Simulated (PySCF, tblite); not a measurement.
# C3H9BF3N: geometry, infrared bands and NMR shifts

What infrared bands and NMR shifts should C3H9BF3N (`C[NH2+][BH2-]CC(F)(F)F`) show?

Programs: tblite 0.8.0 and PySCF 2.14.0, with density-fitted response routines of our own. Each step states its level of theory. These are calculated values for one molecule in the gas phase, unless marked as measured. Atoms are numbered from 0 throughout.

### Step 1. The starting structure

17 atoms, charge 0, multiplicity 1; geometry from: force field or distance geometry start.

Bonds of the start (Å): C0–N1 1.46, N1–B2 1.50, B2–C3 1.57, C3–C4 1.50, C4–F5 1.39, C4–F6 1.38, C4–F7 1.39, C0–H8 1.11, C0–H9 1.09, C0–H10 1.10, N1–H11 1.07, N1–H12 1.06, B2–H13 1.21, B2–H14 1.19, C3–H15 1.11, C3–H16 1.13.

### Step 2. Geometry optimisation with GFN2-xTB

What the job is given:

```
{"job": {"kind": "relax", "xc": "GFN2-xTB", "basis": "xTB"}, "charge": 0, "multiplicity": 1}
C      1.990700     0.754700     0.393400
N      1.135000    -0.425300     0.412300
B      0.235600    -0.518800    -0.784700
C     -1.254100    -0.727000    -0.325000
C     -2.007900     0.501500     0.073200
F     -2.140000     1.433400    -0.943600
F     -1.401300     1.045000     1.184300
F     -3.307700     0.211200     0.479200
H      1.396700     1.684400     0.465700
H      2.563300     0.765300    -0.533700
H      2.625100     0.686600     1.291300
H      1.786600    -1.266500     0.470000
H      0.539200    -0.389400     1.283800
H      0.605500    -1.489200    -1.404300
H      0.336400     0.407800    -1.530100
H     -1.857400    -1.242400    -1.107900
H     -1.252700    -1.419300     0.566300
```

Started as:

```bash
OMP_NUM_THREADS=1 python probes_run.py task.json out
```

This one command runs all jobs of the session in turn.

Standard output:

```text
step      E/eV     max force
  0    -799.17783    3.136
  1    -799.52496    1.099
  2    -799.62114    0.765
  3    -799.68028    0.641
  4    -799.71326    0.419
  5    -799.72944    0.253
  6    -799.73901    0.194
  7    -799.74609    0.225
  8    -799.75223    0.173
  9    -799.75687    0.154
 10    -799.75971    0.113
 11    -799.76144    0.094
 12    -799.76297    0.103
 13    -799.76485    0.108
 14    -799.76709    0.132
 15    -799.76915    0.106
 16    -799.77065    0.106
 17    -799.77176    0.091
 18    -799.77283    0.103
 19    -799.77403    0.108
 20    -799.77509    0.087
 21    -799.77586    0.062
 22    -799.77653    0.066
 23    -799.77737    0.084
 24    -799.77840    0.113
 25    -799.77942    0.091
 26    -799.78027    0.070
 27    -799.78098    0.066
 28    -799.78174    0.089
 29    -799.78261    0.098
 30    -799.78352    0.089
 31    -799.78448    0.085
 32    -799.78547    0.080
 33    -799.78635    0.082
 34    -799.78701    0.055
 35    -799.78748    0.052
 36    -799.78790    0.047
 37    -799.78827    0.055
 38    -799.78853    0.037
 39    -799.78870    0.033
 40    -799.78884    0.029
 41    -799.78901    0.046
 42    -799.78919    0.046
 43    -799.78934    0.028
 44    -799.78947    0.036
 45    -799.78960    0.035
 46    -799.78974    0.037
 47    -799.78987    0.028
 48    -799.79000    0.028
 49    -799.79016    0.035
 50    -799.79039    0.053
 51    -799.79069    0.062
 52    -799.79102    0.044
 53    -799.79129    0.036
 54    -799.79148    0.030
 55    -799.79162    0.030
 56    -799.79171    0.023
 57    -799.79177    0.023
 58    -799.79183    0.022
 59    -799.79192    0.028
 60    -799.79204    0.034
 61    -799.79219    0.032
 62    -799.79234    0.029
 63    -799.79250    0.033
 64    -799.79272    0.040
 65    -799.79303    0.045
 66    -799.79336    0.038
 67    -799.79365    0.048
 68    -799.79393    0.052
 69    -799.79422    0.053
 70    -799.79452    0.046
 71    -799.79492    0.038
 72    -799.79513    0.052
 73    -799.79539    0.039
 74    -799.79558    0.035
 75    -799.79571    0.024
 76    -799.79578    0.021
 77    -799.79585    0.022
 78    -799.79594    0.029
 79    -799.79606    0.029
 80    -799.79619    0.028
 81    -799.79634    0.027
 82    -799.79655    0.033
 83    -799.79687    0.039
 84    -799.79734    0.049
 85    -799.79800    0.071
 86    -799.79862    0.117
 87    -799.79703    0.176
 88    -799.79996    0.071
 89    -799.80069    0.068
 90    -799.80178    0.238
 91    -799.80420    0.077
 92    -799.80515    0.062
 93    -799.80577    0.191
 94    -799.80693    0.067
 95    -799.80752    0.041
 96    -799.80841    0.056
 97    -799.80865    0.053
 98    -799.80922    0.046
 99    -799.80989    0.070
100    -799.81084    0.083
101    -799.81196    0.090
102    -799.81332    0.110
103    -799.81470    0.146
104    -799.81646    0.109
105    -799.81837    0.114
106    -799.82047    0.082
107    -799.82279    0.153
108    -799.82532    0.217
109    -799.82560    0.350
110    -799.83054    0.106
111    -799.83306    0.105
112    -799.83667    0.262
113    -799.84007    0.094
114    -799.84195    0.106
115    -799.84381    0.155
116    -799.84556    0.140
117    -799.85032    0.100
118    -799.85370    0.184
119    -799.85624    0.153
120    -799.85631    0.239
121    -799.85955    0.091
122    -799.86036    0.059
123    -799.86130    0.084
124    -799.86173    0.065
125    -799.86264    0.062
126    -799.86346    0.055
127    -799.86382    0.039
128    -799.86407    0.036
129    -799.86431    0.046
130    -799.86451    0.029
131    -799.86465    0.034
132    -799.86476    0.027
133    -799.86491    0.029
134    -799.86512    0.036
135    -799.86536    0.041
136    -799.86559    0.039
137    -799.86575    0.031
138    -799.86587    0.027
139    -799.86596    0.029
140    -799.86604    0.020
141    -799.86610    0.014
142    -799.86615    0.011
143    -799.86619    0.009
```

Relaxation path: (not every step is listed)

| step | energy from step 0 (eV) | largest force (eV/Å) |
| --- | --- | --- |
| 0 | 0.0000 | 3.1358 |
| 1 | -0.3471 | 1.0991 |
| 2 | -0.4433 | 0.7646 |
| 3 | -0.5025 | 0.6407 |
| 4 | -0.5354 | 0.4187 |
| 5 | -0.5516 | 0.2531 |
| 6 | -0.5612 | 0.1945 |
| 7 | -0.5683 | 0.2251 |
| 8 | -0.5744 | 0.1732 |
| 21 | -0.5980 | 0.0619 |
| 34 | -0.6092 | 0.0552 |
| 47 | -0.6120 | 0.0282 |
| 60 | -0.6142 | 0.0337 |
| 73 | -0.6176 | 0.0393 |
| 86 | -0.6208 | 0.1170 |
| 99 | -0.6321 | 0.0697 |
| 112 | -0.6588 | 0.2621 |
| 125 | -0.6848 | 0.0615 |
| 138 | -0.6880 | 0.0268 |
| 139 | -0.6881 | 0.0293 |
| 140 | -0.6882 | 0.0199 |
| 141 | -0.6883 | 0.0144 |
| 142 | -0.6883 | 0.0114 |
| 143 | -0.6884 | 0.0085 |

Close pairs (by a distance rule), those that changed most:

| bond | before (Å) | after (Å) | change (Å) |
| --- | --- | --- | --- |
| N1–B2 | 1.500 | 1.633 | +0.133 |
| B2–C3 | 1.573 | 1.646 | +0.073 |
| N1–H11 | 1.066 | 1.018 | -0.048 |
| C4–F7 | 1.392 | 1.350 | -0.043 |
| C4–F5 | 1.386 | 1.344 | -0.042 |
| N1–H12 | 1.056 | 1.017 | -0.039 |
| C3–H16 | 1.129 | 1.092 | -0.037 |
| C3–H15 | 1.115 | 1.089 | -0.025 |

The final coordinates are the input of the step that follows.

### Step 3. Infrared spectrum with GFN2-xTB

What the job is given:

```
{"job": {"kind": "ir", "xc": "GFN2-xTB", "basis": "xTB"}, "charge": 0, "multiplicity": 1}
C      2.349000     0.515387     0.286975
N      0.938743     0.179749     0.469386
B      0.178605    -0.252538    -0.909663
C     -1.304314    -0.832028    -0.491558
C     -2.132880     0.102556     0.331897
F     -2.238124     1.344083    -0.170697
F     -1.618366     0.279062     1.586484
F     -3.397970    -0.319795     0.537921
H      2.426992     1.328270    -0.431439
H      2.869400    -0.347503    -0.122076
H      2.820228     0.812526     1.225229
H      0.841371    -0.586539     1.131797
H      0.442836     0.981266     0.852013
H      0.827918    -1.117212    -1.401171
H      0.107780     0.728154    -1.574165
H     -1.869884    -1.036441    -1.399990
H     -1.248333    -1.766968     0.069147
```

Standard output:

```text
mode    cm-1     km/mol
  1       6.8     11.02
  2      69.3      6.22
  3     117.4      7.61
  4     175.6      6.24
  5     223.1      3.73
  6     231.4      2.95
  7     273.3      3.79
  8     331.6      0.99
  9     417.1      2.22
 10     473.1      5.98
 11     500.1     15.00
 12     560.6     27.80
 13     657.3     15.03
 14     667.0     19.66
 15     755.2     11.99
 16     790.8      4.75
 17     880.8     39.35
 18     914.3     21.44
 19     951.1    200.07
 20     976.2    116.03
 21    1036.0    282.89
 22    1043.1     26.93
 23    1062.6     21.29
 24    1098.9      4.24
 25    1122.8    250.07
 26    1171.8     69.17
 27    1204.1    181.78
 28    1240.1    121.61
 29    1244.8     45.39
 30    1259.3     73.06
 31    1265.1     11.12
 32    1411.7      3.16
 33    1465.8      6.85
 34    1467.4      5.72
 35    1483.5     19.90
 36    1512.3     52.78
 37    2495.7    200.11
 38    2508.8    169.61
 39    2987.5     42.80
 40    3000.1     35.36
 41    3024.8     13.61
 42    3051.2      6.42
 43    3055.7      9.77
 44    3358.5      3.14
 45    3369.1     11.11
```

The strongest bands and the atoms that carry them (share of the mass-weighted mode):

| cm⁻¹ | km/mol | atoms |
| --- | --- | --- |
| 951 | 200.1 | C4 29 %, H16 12 % |
| 976 | 116.0 | C4 23 %, H13 15 %, H14 10 % |
| 1036 | 282.9 | C4 50 %, F7 11 % |
| 1123 | 250.1 | H13 25 %, H14 24 %, B2 14 % |
| 1204 | 181.8 | C4 55 %, H16 23 % |
| 1240 | 121.6 | H11 31 %, H12 21 %, N1 17 % |
| 2496 | 200.1 | H13 92 % |
| 2509 | 169.6 | H14 93 % |

### Step 4. Shielding tensors: PBE0/pcSseg-1

The job, as its differences from that of step 3:

```diff
@@ -1,2 +1,2 @@
-{"job": {"kind": "ir", "xc": "GFN2-xTB", "basis": "xTB"}, "charge": 0, "multiplicity": 1}
+{"job": {"kind": "nmr", "xc": "PBE0", "basis": "pcSseg-1"}, "charge": 0, "multiplicity": 1}
 C      2.349000     0.515387     0.286975
```

With the program's defaults for keys left out, this is: GIAO PBE0/pcSseg-1 NMR shielding, non-relativistic, gas phase.

Standard output:

```text
coarse grid: 14248 points
cycle   1  E = -498.1122463827  dE =  9.454e-01  |g| = 9.221e-01  |ddm| = 3.353e+00
cycle   2  E = -498.0121676554  dE =  1.001e-01  |g| = 1.274e+00  |ddm| = 1.216e+00
cycle   3  E = -498.2708683708  dE = -2.587e-01  |g| = 8.567e-02  |ddm| = 6.395e-01
cycle   4  E = -498.2723150623  dE = -1.447e-03  |g| = 4.005e-02  |ddm| = 1.057e-01
cycle   5  E = -498.2726728868  dE = -3.578e-04  |g| = 6.044e-03  |ddm| = 3.416e-02
cycle   6  E = -498.2726808375  dE = -7.951e-06  |g| = 1.713e-03  |ddm| = 6.577e-03
final grid: 138984 points
cycle   7  E = -498.3345563671  dE = -6.904e-05  |g| = 9.107e-03  |ddm| = 3.020e-02
cycle   8  E = -498.3345473237  dE =  9.043e-06  |g| = 1.180e-02  |ddm| = 1.526e-02
cycle   9  E = -498.3345750879  dE = -2.776e-05  |g| = 1.026e-03  |ddm| = 7.832e-03
cycle  10  E = -498.3345752700  dE = -1.821e-07  |g| = 2.671e-04  |ddm| = 7.704e-04
cycle  11  E = -498.3345752824  dE = -1.243e-08  |g| = 5.579e-05  |ddm| = 1.727e-04
cycle  12  E = -498.3345752830  dE = -5.706e-10  |g| = 1.834e-05  |ddm| = 4.597e-05
converged SCF energy = -498.3345752830

GIAO shielding tensors (ppm)
atom      isotropic    diamagn.    paramagn.     s11        s22        s33       span
  0 C      152.718     242.602     -89.884    130.540    138.929    188.686     58.146
  1 N      214.229     321.146    -106.917    199.655    215.863    227.170     27.515
  2 B      119.784     188.894     -69.109    104.060    114.413    140.880     36.820
  3 C      159.054     253.722     -94.668    144.686    153.907    178.568     33.882
  4 C       44.806     243.102    -198.296     31.767     40.221     62.430     30.663
  5 F      254.008     475.992    -221.984    157.078    268.024    336.920    179.842
  6 F      243.862     479.627    -235.765    149.851    243.580    338.155    188.304
  7 F      234.410     470.087    -235.677    139.597    224.656    338.977    199.381
  8 H       28.923      27.892       1.031     24.716     27.224     34.831     10.115
  9 H       29.031      27.795       1.236     24.834     27.202     35.058     10.224
 10 H       29.071      26.826       2.245     23.947     26.711     36.555     12.608
 11 H       29.185      33.781      -4.595     21.754     28.698     37.105     15.351
 12 H       28.324      34.195      -5.871     20.220     27.902     36.849     16.629
 13 H       29.831      31.957      -2.126     26.133     30.722     32.639      6.506
 14 H       29.514      31.792      -2.278     26.175     30.133     32.234      6.059
 15 H       30.217      29.984       0.233     26.036     28.698     35.918      9.882
 16 H       30.483      32.014      -1.531     26.602     29.501     35.344      8.742
```

Run time: 77 s. Hardware: 1 thread of Intel Xeon at 2.50GHz, shared host; peak memory 0.82 GiB.

The references, computed at this level on geometries of the same kind, shield at (ppm): ¹H TMS 31.72, ¹³C TMS 186.9, ¹⁹F CFCl3 170.9, ¹⁵N NH3 267.7, ¹¹B BF3·OEt2 100.1. Their shielding less the atom's gives the shift. The references are single molecules in the gas phase, so shifts against H2O, NH3, PH3, H3PO4 or CFCl3 are not on the usual liquid scales and can be off by tens of ppm. Atoms listed in one row are averaged.

| atoms | environment | σ (ppm) | δ (ppm) | δ scaled to CDCl3 |
| --- | --- | --- | --- | --- |
| C4 | CF3 carbon | 44.8 | 142.1 | 136.8 |
| C0 | methyl carbon bonded to N | 152.7 | 34.2 | 31.5 |
| C3 | sp3 CH2 bonded to B | 159.1 | 27.9 | 25.3 |
| H11, H12 | hydrogen on a donor nitrogen of a Lewis adduct | 28.75 | 2.96 | – |
| H8, H9, H10 | hydrogen on a methyl carbon bonded to N | 29.01 | 2.71 | 2.66 |
| H13, H14 | hydrogen on a boron bonded to C, N | 29.67 | 2.04 | – |
| H15, H16 | hydrogen on an sp3 CH2 bonded to B | 30.35 | 1.37 | 1.39 |
| N1 | donor nitrogen of a Lewis adduct | 214.2 | 53.5 | – |
| B2 | boron bonded to C, N, 2 H | 119.8 | -19.7 | – |
| F5, F6, F7 | fluorine of a CF3 group | 244.1 | -73.1 | – |

The scaled column applies a straight-line fit of computed shieldings to shifts measured in CDCl3, and one for carbons that bear F (root-mean-square error 0.16 ppm for H, 1.9 ppm for C).

Charges from the same density, by scheme (e):

| atoms | Mulliken | IAO | Hirshfeld | ESP fit |
| --- | --- | --- | --- | --- |
| C0 | -0.13 | -0.31 | -0.04 | -0.35 |
| N1 | -0.42 | -0.27 | -0.04 | -0.13 |
| B2 | 0.05 | -0.22 | -0.04 | 0.26 |
| C3 | -0.48 | -0.44 | -0.18 | -0.55 |
| C4 | 0.74 | 0.80 | 0.25 | 0.67 |
| F5, F6, F7 | -0.29 | -0.30 | -0.11 | -0.24 |

Mayer bond orders: C0–N1 0.95, N1–B2 0.60, B2–C3 0.86, C3–C4 1.07, C4–F5 0.99, C4–F6 0.93, C4–F7 1.00.

### Step 5. Results

| quantity | value |
| --- | --- |
| strongest single infrared mode (GFN2-xTB) | 1036 cm⁻¹, 283 km/mol |
| zero-point energy (GFN2-xTB) | 81.4 kcal/mol |
| ¹³C shifts against TMS (PBE0/pcSseg-1) | 142.1, 34.2, 27.9 ppm |
| ¹H shifts against TMS (PBE0/pcSseg-1, means over atoms taken as alike) | 2.96, 2.71, 2.04, 1.37 ppm |
| ¹⁵N shifts against NH3 (PBE0/pcSseg-1) | 53.5 ppm |
| ¹¹B shifts against BF3·OEt2 (PBE0/pcSseg-1) | -19.7 ppm |
| ¹⁹F shifts against CFCl3 (PBE0/pcSseg-1, means over atoms taken as alike) | -73.1 ppm |

What this shows: Over 143 steps the energy fell by 0.688 eV; of the close pairs, N1–B2 changed most, 1.500 to 1.633 Å. All 45 modes are real, so the xTB geometry is a minimum. The strongest single mode, at 1036 cm⁻¹, is spread over many atoms; the largest shares are those of C4, F7. GFN2-xTB is a fitted tight-binding method: band positions and strengths are rough. Its intensities can rank the bands wrongly. At PBE0/pcSseg-1: Shielding is most anisotropic at F5, F6, F7 (span 189 ppm, paramagnetic term -231 ppm).
